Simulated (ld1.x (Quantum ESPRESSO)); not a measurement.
# Pseudopotential generation for Ac: TM, BP86

Aim: build the potential from the settings below, then test how well it stands in for the atom: other configurations, scattering, ghost states and the plane-wave cutoff that it needs.

Program: ld1.x (Quantum ESPRESSO) 7.5. Reference atom: BP86, fully relativistic, spherical and spin-unpolarised. All values are calculated.

5 further runs of the same task are left out: 1 that didn't finish, 4 set aside as unsound or not needed.

### 1 The design

Typed settings, in words:

* element: actinium (Ac, Z = 89)
* type: norm-conserving Troullier–Martins (Kleinman–Bylander form)
* frozen core: [Xe] 4f14 5d10
* valence charge: 11
* reference configuration: 6s2 6p6 6d1 7s2 7p0
* partial waves: 6s (bound): rc 2.40 bohr; 6p (bound): rc 3.05 bohr; 5f channel at 2.36 Ry: rc 2.65 bohr; 6d (bound): rc 3.20 bohr
* occupied shells without a wave: 7s
* local potential: the d channel
* core correction: Bessel-smoothed model core inside 1.40 bohr

An earlier all-electron run gives the scale for the radii.

All-electron outer shells of the reference configuration (BP86, scalar-relativistic, ld1.x):

```tsv
shell	level (eV)	outermost node (bohr)	outermost maximum (bohr)
5d	-80.21	0.45	0.86
6s	-40.71	0.83	1.45
6p	-20.21	0.95	1.75
7s	-4.08	1.90	3.76
6d	-2.37	1.17	2.65
7p	-1.26	2.40	5.20
5f	-0.07	0.47	1.27
```

### 2 Generation

Ac.in

```
 &input
   title='Ac', zed=89., rel=2, dft='BP', iswitch=3,
   config='[Rn] 5f-2 6d1 7s2 7p0', rel_dist='average',
   nld=7, rlderiv=3.50, eminld=-5.0, emaxld=5.0, deld=0.02
 /
 &inputp
   pseudotype=2, tm=.true., lloc=2,
   nlcc=.true., new_core_ps=.true., rcore=1.40,
   file_pseudopw='Ac.UPF', file_wfcaegen='ae.wfc', file_wfcncgen='nc.wfc', file_beta='beta', file_chi='chi'
 /
4
6S  1  0   2.00   0.00  2.40  2.40  0.0
6P  2  1   6.00   0.00  3.05  3.05  0.0
5F  4  3  -2.00   2.36  2.65  2.65  0.0
6D  3  2   1.00   0.00  3.20  3.20  0.0
 &test
   configts(1)='6s2 6p6 6d1 7s2 7p0'
 /
```

On the command line:

```
$ ld1.x < Ac.in > Ac.out
```

The output, Ac.out (without the banner and most projector matrices):

```text
     Program LD1 v.7.5
 classical turning point too close to mesh           7           0          -1
 classical turning point too close to mesh           7           1           1
 classical turning point too close to mesh           7           1          -2
     --------------------------- All-electron run ----------------------------

     Ac
     dirac relativistic calculation

     atomic number is 89.00
     dft =BP   lsd =0 sic =0 latt =0  beta=0.20 tr2=1.0E-14
     Exchange-correlation= BP
                           (   1   1   1   1   0   0   0)
     mesh =1289 r(mesh) = 100.62127 a.u. xmin = -7.00 dx = 0.01250
     1 Ry =  13.60569312 eV, c = 137.03599908

     n l j   nl                  e(Ry)          e(Ha)          e(eV)
     Spin orbit split results
     1 0 0.5 1S 1( 2.00)     -7857.1900     -3928.5950   -106902.5156
     2 0 0.5 2S 1( 2.00)     -1448.8627      -724.4314    -19712.7814
     2 1 0.5 2P 1( 2.00)     -1395.3095      -697.6547    -18984.1525
     2 1 1.5 2P 1( 4.00)     -1156.2541      -578.1271    -15731.6391
     3 0 0.5 3S 1( 2.00)      -361.2133      -180.6066     -4914.5569
     3 1 0.5 3P 1( 2.00)      -336.9554      -168.4777     -4584.5116
     3 1 1.5 3P 1( 4.00)      -282.3695      -141.1847     -3841.8326
     4 0 0.5 4S 1( 2.00)       -89.7309       -44.8654     -1220.8505
     4 1 0.5 4P 1( 2.00)       -78.9285       -39.4642     -1073.8763
     4 1 1.5 4P 1( 4.00)       -64.9468       -32.4734      -883.6460
     3 2 1.5 3D 1( 4.00)      -243.5952      -121.7976     -3314.2818
     3 2 2.5 3D 1( 6.00)      -232.3423      -116.1711     -3161.1780
     5 0 0.5 5S 1( 2.00)       -19.2330        -9.6165      -261.6779
     5 1 0.5 5P 1( 2.00)       -15.1724        -7.5862      -206.4316
     5 1 1.5 5P 1( 4.00)       -12.0355        -6.0177      -163.7508
     4 2 1.5 4D 1( 4.00)       -47.6374       -23.8187      -648.1405
     4 2 2.5 4D 1( 6.00)       -45.0474       -22.5237      -612.9016
     6 0 0.5 6S 1( 2.00)        -2.9739        -1.4870       -40.4625
     5 2 1.5 5D 1( 4.00)        -6.1319        -3.0659       -83.4284
     5 2 2.5 5D 1( 6.00)        -5.6783        -2.8391       -77.2569
     4 3 2.5 4F 1( 6.00)       -22.3726       -11.1863      -304.3941
     4 3 3.5 4F 1( 8.00)       -21.7202       -10.8601      -295.5190
     6 1 0.5 6P 1( 2.00)        -1.8505        -0.9252       -25.1767
     6 1 1.5 6P 1( 4.00)        -1.3571        -0.6786       -18.4647
     6 2 1.5 6D 1( 0.40)        -0.1908        -0.0954        -2.5964
     6 2 2.5 6D 1( 0.60)        -0.1631        -0.0816        -2.2197
     7 0 0.5 7S 1( 2.00)        -0.2997        -0.1498        -4.0776
     7 1 0.5 7P 1( 0.00)        -0.1219        -0.0610        -1.6590
     7 1 1.5 7P 1( 0.00)        -0.0837        -0.0418        -1.1386
     Averaged results
     1 0     1S 1( 2.00)     -7857.1900     -3928.5950   -106902.5156
     2 0     2S 1( 2.00)     -1448.8627      -724.4314    -19712.7814
     2 1     2P 1( 6.00)     -1235.9393      -617.9696    -16815.8102
     3 0     3S 1( 2.00)      -361.2133      -180.6066     -4914.5569
     3 1     3P 1( 6.00)      -300.5648      -150.2824     -4089.3923
     4 0     4S 1( 2.00)       -89.7309       -44.8654     -1220.8505
     4 1     4P 1( 6.00)       -69.6073       -34.8037      -947.0561
     3 2     3D 1(10.00)      -236.8435      -118.4217     -3222.4195
     5 0     5S 1( 2.00)       -19.2330        -9.6165      -261.6779
     5 1     5P 1( 6.00)       -13.0811        -6.5406      -177.9777
     4 2     4D 1(10.00)       -46.0834       -23.0417      -626.9971
     6 0     6S 1( 2.00)        -2.9739        -1.4870       -40.4625
     5 2     5D 1(10.00)        -5.8597        -2.9299       -79.7255
     4 3     4F 1(14.00)       -21.9998       -10.9999      -299.3226
     6 1     6P 1( 6.00)        -1.5216        -0.7608       -20.7020
     6 2     6D 1( 1.00)        -0.1742        -0.0871        -2.3704
     7 0     7S 1( 2.00)        -0.2997        -0.1498        -4.0776
     7 1     7P 1( 0.00)        -0.0964        -0.0482        -1.3120

     final scf error:  6.0E-15 reached in  32 iterations

     Etot =  -51577.553046 Ry,  -25788.776523 Ha, -701748.358785 eV

     Ekin =   62213.998135 Ry,   31106.999067 Ha,  846464.566576 eV
     Encl = -132261.646417 Ry,  -66130.823209 Ha,-1799511.373095 eV
     Eh   =   19376.641642 Ry,    9688.320821 Ha,  263632.639932 eV
     Exc  =    -906.546406 Ry,    -453.273203 Ha,  -12334.192198 eV

     normalization and overlap integrals

     s(1S/1S) =  1.000000  <r> =   0.0143  <r2> =    0.0003  r(max) =   0.0086
     s(2S/2S) =  1.000000  <r> =   0.0594  <r2> =    0.0042  r(max) =   0.0510
     s(2P/2P) =  1.000000  <r> =   0.0483  <r2> =    0.0029  r(max) =   0.0373
     s(2P/2P) =  1.000000  <r> =   0.0581  <r2> =    0.0041  r(max) =   0.0456
     s(3S/3S) =  1.000000  <r> =   0.1545  <r2> =    0.0275  r(max) =   0.1439
     s(3P/3P) =  1.000000  <r> =   0.1455  <r2> =    0.0248  r(max) =   0.1335
     s(3P/3P) =  1.000000  <r> =   0.1632  <r2> =    0.0310  r(max) =   0.1494
     s(4S/4S) =  1.000000  <r> =   0.3374  <r2> =    0.1287  r(max) =   0.3203
     s(4P/4P) =  1.000000  <r> =   0.3365  <r2> =    0.1290  r(max) =   0.3163
     s(4P/4P) =  1.000000  <r> =   0.3724  <r2> =    0.1575  r(max) =   0.3495
     s(3D/3D) =  1.000000  <r> =   0.1410  <r2> =    0.0233  r(max) =   0.1164
     s(3D/3D) =  1.000000  <r> =   0.1463  <r2> =    0.0250  r(max) =   0.1208
     s(5S/5S) =  1.000000  <r> =   0.7146  <r2> =    0.5711  r(max) =   0.6780
     s(5P/5P) =  1.000000  <r> =   0.7479  <r2> =    0.6283  r(max) =   0.6951
     s(5P/5P) =  1.000000  <r> =   0.8280  <r2> =    0.7698  r(max) =   0.7683
     s(4D/4D) =  1.000000  <r> =   0.3710  <r2> =    0.1587  r(max) =   0.3409
     s(4D/4D) =  1.000000  <r> =   0.3819  <r2> =    0.1680  r(max) =   0.3495
     s(6S/6S) =  1.000000  <r> =   1.6024  <r2> =    2.8693  r(max) =   1.4716
     s(5D/5D) =  1.000000  <r> =   0.9450  <r2> =    1.0159  r(max) =   0.8491
     s(5D/5D) =  1.000000  <r> =   0.9746  <r2> =    1.0807  r(max) =   0.8705
     s(4F/4F) =  1.000000  <r> =   0.3761  <r2> =    0.1666  r(max) =   0.3009
     s(4F/4F) =  1.000000  <r> =   0.3817  <r2> =    0.1714  r(max) =   0.3046
     s(6P/6P) =  1.000000  <r> =   1.8094  <r2> =    3.6839  r(max) =   1.6062
     s(6P/6P) =  1.000000  <r> =   2.0507  <r2> =    4.7415  r(max) =   1.7974
     s(6D/6D) =  1.000000  <r> =   3.4395  <r2> =   14.0651  r(max) =   2.5828
     s(6D/6D) =  1.000000  <r> =   3.6416  <r2> =   15.8015  r(max) =   2.7152
     s(7S/7S) =  1.000000  <r> =   4.3252  <r2> =   21.0751  r(max) =   3.7579
     s(7P/7P) =  1.000000  <r> =   5.6019  <r2> =   35.7243  r(max) =   4.7653
     s(7P/7P) =  1.000000  <r> =   6.4126  <r2> =   46.9898  r(max) =   5.3998

     ------------------------ End of All-electron run ------------------------

     --------------------- Generating NC pseudopotential ---------------------

      Generating local pot.: lloc=2, j= 1.50, matching radius rcloc =   3.2000

      Generating local pot.: lloc=2, j= 2.50, matching radius rcloc =   3.2000

      Computing core charge for nlcc:

       r > 1.42 : true rho core
      Core charge pseudized with two Bessel functions
      Integrated core pseudo-charge :  21.89

     Fully relativistic calculation: |psi|^2

     Wfc 6S LC norm =  0.99975751 SC norm =  0.00024244 missing  0.00000005

     Wfc 6P LC norm =  0.99981050 SC norm =  0.00018942 missing  0.00000008

     Wfc 6P LC norm =  0.99985176 SC norm =  0.00014767 missing  0.00000058

      Wfc   6S  rcut= 2.426  Using Troullier-Martins method

      Wfc   6P  rcut= 3.038  Using Troullier-Martins method

      Wfc   6P  rcut= 3.038  Using Troullier-Martins method

      Wfc   5F  rcut= 2.681  Using Troullier-Martins method

      Wfc   5F  rcut= 2.681  Using Troullier-Martins method

     ------------------- End of pseudopotential generation -------------------

 classical turning point too close to mesh           7           0          -1
 classical turning point too close to mesh           7           1           1
 classical turning point too close to mesh           7           1          -2
     [... the all-electron block is printed once more ...]


     Computing logarithmic derivative in   3.50831

       Warning: n=1, l=0 expected 0 nodes, found 1
       Setting wfc to zero for this iteration
       (This warning will only be printed once per wavefunction)

       Warning: n=2, l=1 expected 0 nodes, found 1
       Setting wfc to zero for this iteration
       (This warning will only be printed once per wavefunction)

     Computing logarithmic derivative in   3.50831
     Computing the partial wave expansion
     R is outside the sphere for l=    0 j= 0.50
     R is outside the sphere for l=    1 j= 0.50
     R is outside the sphere for l=    1 j= 1.50
       no projector for channel:   2
       no projector for channel:   2
     R is outside the sphere for l=    3 j= 2.50
     R is outside the sphere for l=    3 j= 3.50

     ---------------------- Testing the pseudopotential ----------------------

     Ac
     dirac relativistic calculation

     atomic number is 89.00   valence charge is 11.00
     dft =BP   lsd =0 sic =0 latt =0  beta=0.20 tr2=1.0E-14
     mesh =1289 r(mesh) = 100.62127 xmin = -7.00 dx = 0.01250

     n l  j  nl             e AE (Ry)       e PS (Ry)    De AE-PS (Ry)
     1 0 0.5 6S   1( 2.00)       -2.97394       -2.97394       -0.00000
     2 1 0.5 6P   1( 2.00)       -1.85045       -1.85045       -0.00000
     2 1 1.5 6P   1( 4.00)       -1.35713       -1.35713        0.00000
     3 2 1.5 6D   1( 0.40)       -0.19083       -0.17357       -0.01726  !
     3 2 2.5 6D   1( 0.60)       -0.16314       -0.17357        0.01043  !
     2 0 0.5 7S   1( 2.00)       -0.29970       -0.35375        0.05406  !
     3 1 0.5 7P   1( 0.00)       -0.12193       -0.12500        0.00307
     3 1 1.5 7P   1( 0.00)       -0.08369       -0.08727        0.00359

     eps = 6.0E-15  iter = 24

     Etot =  -51577.553046 Ry,  -25788.776523 Ha, -701748.358785 eV
     Etotps =  -106.912711 Ry,     -53.456355 Ha,   -1454.621533 eV

     Ekin =      13.098537 Ry,       6.549269 Ha,     178.214677 eV
     Encl =    -106.072950 Ry,     -53.036475 Ha,   -1443.196008 eV
     Ehrt =      47.595605 Ry,      23.797802 Ha,     647.571189 eV
     Ecxc =     -56.265940 Ry,     -28.132970 Ha,    -765.537115 eV
     (Ecc =     -44.853704 Ry,     -22.426852 Ha,    -610.265733 eV)
     Epseu=      -5.267962 Ry,      -2.633981 Ha,     -71.674277 eV

     ---------------------- End of pseudopotential test ----------------------
```

Run time: 3.6 s. Hardware: 1 thread, shared host. (Generation and the later configuration tests together.)

[end of part 1 of 2]
